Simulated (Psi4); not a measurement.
# MP2/def2-TZVPD (density fitting, core potential, density fitting for correlation, sweep point 4) run of InF (SMILES [F][In])

What is the energy change on altering one bond length of InF at MP2/def2-TZVPD (density fitting, core potential, density fitting for correlation, sweep point 4)? Input form: a Python script.

The calculation is run with Psi4 1.11.

## (1) Starting point

InF has 2 atoms, charge 0, and is taken as a singlet. As SMILES, `[F][In]`. Geometry: a GFN2-xTB relaxation, a rough one for these elements and not checked as a minimum.

Bond lengths: F1–In2 2.025 Å.

## (2) A single-point energy at MP2/def2-TZVPD (density fitting, core potential, density fitting for correlation, sweep point 4)

Contents of job.py:

```python
import psi4

psi4.set_memory('1600 MB')
psi4.set_num_threads(1)
psi4.set_output_file('fin.out', False)

mol = psi4.geometry("""
F      0.00000000     0.00000000     0.00000000
In     0.00000000     0.00000000     3.82762137
units au
symmetry c1
""")

psi4.set_options({
    'basis': 'def2-TZVPD',
    'puream': True,
    'scf_type': 'df',
    'num_frozen_docc': 5,
})

result, w = psi4.energy("mp2", molecule=mol, return_wfn=True)
print(f'total energy {result:.8f} hartree = {result * 27.211386:.5f} eV')
for k, v in sorted(psi4.core.scalar_variables().items()):
    print(f'{k:45s} {v:18.10f}')
```

The run is started by

```console
python job.py
```

fin.out (excerpt; [...] marks lines left out):

```text
[...]
    !!!  WARNING: ECP capability is in beta. Please check occupations closely.  !!!
[...]
  Running in c1 symmetry.
[...]
  Nuclear repulsion =   49.377924755394496
[...]
  Multiplicity = 1
[...]
  Nalpha       = 15
  Nbeta        = 15
[...]
    Number of basis functions: 96
[...]
   @DF-RHF iter   1:  -288.62781503936520   -1.32855e+00   6.12136e-03 ADIIS/DIIS
[...]
   @DF-RHF iter  11:  -288.75653382170276   -1.56319e-11   4.96547e-09 DIIS
[...]
    Orbital Energies [Eh]
    ---------------------
    Doubly Occupied:
       1A    -26.177468     2A     -5.387016     3A     -3.643296
       4A     -3.643296     5A     -3.635465     6A     -1.445335
       7A     -1.030775     8A     -1.030775     9A     -1.023412
      10A     -1.023412    11A     -1.021152    12A     -0.572816
      13A     -0.534021    14A     -0.534021    15A     -0.354758
[...]
  @DF-RHF Final Energy:  -288.75653382170276
   => Energetics <=
    Nuclear Repulsion Energy =             49.3779247553944955
    One-Electron Energy =                -574.1548775989658679
    Two-Electron Energy =                 236.0204190218686051
    Total Energy =                       -288.7565338217027602
[...]
 Multipole Moments:
 ------------------------------------------------------------------------------------
     Multipole            Electronic (a.u.)      Nuclear  (a.u.)        Total (a.u.)
 ------------------------------------------------------------------------------------
 L = 1.  Multiply by 2.5417464519 to convert [e a0] to [Debye]
 Dipole X            :         -0.0000000            0.0000000           -0.0000000
 Dipole Y            :          0.0000000            0.0000000            0.0000000
 Dipole Z            :         19.5426241          -18.1564068            1.3862172
 Magnitude           :                                                    1.3862172
[...]
```

The script printed:

```text
total energy -289.28477181 hartree = -7871.83959 eV
CURRENT CORRELATION ENERGY                         -0.5282379846
CURRENT ENERGY                                   -289.2847718063
CURRENT REFERENCE ENERGY                         -288.7565338217
CUSTOM SCS-MP2 CORRELATION ENERGY                  -0.4937680299
CUSTOM SCS-MP2 TOTAL ENERGY                      -289.2503018516
DD SOLVATION ENERGY                                 0.0000000000
HF KINETIC ENERGY                                 172.9443750813
HF POTENTIAL ENERGY                              -461.7009089030
HF TOTAL ENERGY                                  -288.7565338217
HF VIRIAL RATIO                                     2.6696497570
MP2 CORRELATION ENERGY                             -0.5282379846
MP2 DOUBLES ENERGY                                 -0.5282379846
MP2 OPPOSITE-SPIN CORRELATION ENERGY               -0.3665638866
MP2 SAME-SPIN CORRELATION ENERGY                   -0.1616740981
MP2 SINGLES ENERGY                                 -0.0000000000
MP2 TOTAL ENERGY                                 -289.2847718063
NUCLEAR REPULSION ENERGY                           49.3779247554
ONE-ELECTRON ENERGY                              -574.1548775990
PCM POLARIZATION ENERGY                             0.0000000000
PE ENERGY                                           0.0000000000
SCF ITERATION ENERGY                             -288.7565338217
SCF ITERATIONS                                     11.0000000000
SCF TOTAL ENERGY                                 -288.7565338217
SCS-MP2 CORRELATION ENERGY                         -0.4937680299
SCS-MP2 TOTAL ENERGY                             -289.2503018516
TWO-ELECTRON ENERGY                               236.0204190219
```

It took 3.9 s on 1 thread of Intel Xeon Platinum 8488C (Sapphire Rapids), shared host; peak memory 0.22 GiB.

## (3) The distorted shape

Contents of job.py:

```python
import psi4

psi4.set_memory('1600 MB')
psi4.set_num_threads(1)
psi4.core.set_output_file('psi4.out', False)

m = psi4.geometry("""
F      0.00000000     0.00000000    -1.91374454
In     0.00000000     0.00000000     3.82762137
units au
symmetry c1
""")

psi4.set_options({
    'puream': True,
    'scf_type': 'df',
    'num_frozen_docc': 5,
})

energy_value, wavefunction = psi4.energy('mp2/def2-TZVPD', return_wfn=True)
print('E =', round(energy_value, 9))
```

The run is started by

```console
python job.py
```

psi4.out (excerpt; [...] marks lines left out):

```text
[...]
    !!!  WARNING: ECP capability is in beta. Please check occupations closely.  !!!
[...]
  Running in c1 symmetry.
[...]
  Nuclear repulsion =   32.918995751657285
[...]
  Multiplicity = 1
[...]
  Nalpha       = 15
  Nbeta        = 15
[...]
    Number of basis functions: 96
[...]
   @DF-RHF iter   1:  -288.52598638906244   -1.38182e+00   6.34919e-03 ADIIS/DIIS
[...]
   @DF-RHF iter  12:  -288.66815023443866   -2.04636e-12   2.94828e-09 DIIS
[...]
    Orbital Energies [Eh]
    ---------------------
    Doubly Occupied:
       1A    -26.047804     2A     -5.463250     3A     -3.716817
       4A     -3.716817     5A     -3.713825     6A     -1.287951
       7A     -1.101885     8A     -1.101885     9A     -1.098630
      10A     -1.098630    11A     -1.097451    12A     -0.464117
      13A     -0.394534    14A     -0.394533    15A     -0.380962
[...]
  @DF-RHF Final Energy:  -288.66815023443866
   => Energetics <=
    Nuclear Repulsion Energy =             32.9189957516572846
    One-Electron Energy =                -541.0161071748971153
    Two-Electron Energy =                 219.4289611888011677
    Total Energy =                       -288.6681502344386558
[...]
 Multipole Moments:
 ------------------------------------------------------------------------------------
     Multipole            Electronic (a.u.)      Nuclear  (a.u.)        Total (a.u.)
 ------------------------------------------------------------------------------------
 L = 1.  Multiply by 2.5417464519 to convert [e a0] to [Debye]
 Dipole X            :          0.0000000            0.0000000            0.0000000
 Dipole Y            :         -0.0000000            0.0000000           -0.0000000
 Dipole Z            :         31.5709837          -27.2342965            4.3366873
 Magnitude           :                                                    4.3366873
[...]
```

Standard output:

```text
E = -289.200251219
```

It took 3.6 s on 1 thread of Intel Xeon Platinum 8488C (Sapphire Rapids), shared host; peak memory 0.22 GiB.

## (4) Outcome

At MP2/def2-TZVPD (density fitting, core potential, density fitting for correlation, sweep point 4), 5 core orbitals frozen:

```
                                                          quantity          value
                                         first shape: total energy  -289.28477 Eh
                  first shape: HOMO energy (Hartree–Fock orbitals)       -9.65 eV
                  first shape: LUMO energy (Hartree–Fock orbitals)        0.44 eV
                first shape: HOMO–LUMO gap (Hartree–Fock orbitals)       10.10 eV
          first shape: correlation energy (5 core orbitals frozen)     -528.2 mEh
                                     distorted shape: total energy  -289.20025 Eh
              distorted shape: HOMO energy (Hartree–Fock orbitals)      -10.37 eV
              distorted shape: LUMO energy (Hartree–Fock orbitals)       -0.70 eV
            distorted shape: HOMO–LUMO gap (Hartree–Fock orbitals)        9.66 eV
      distorted shape: correlation energy (5 core orbitals frozen)     -532.1 mEh
energy change with the F1–In2 bond stretched from 2.025 to 3.038 Å       2.300 eV
```

What this shows: With the F1–In2 bond stretched from 2.025 to 3.038 Å the energy rises by 2.30 eV (222 kJ/mol). The first shape isn't relaxed at this level, so the change isn't measured from a minimum.
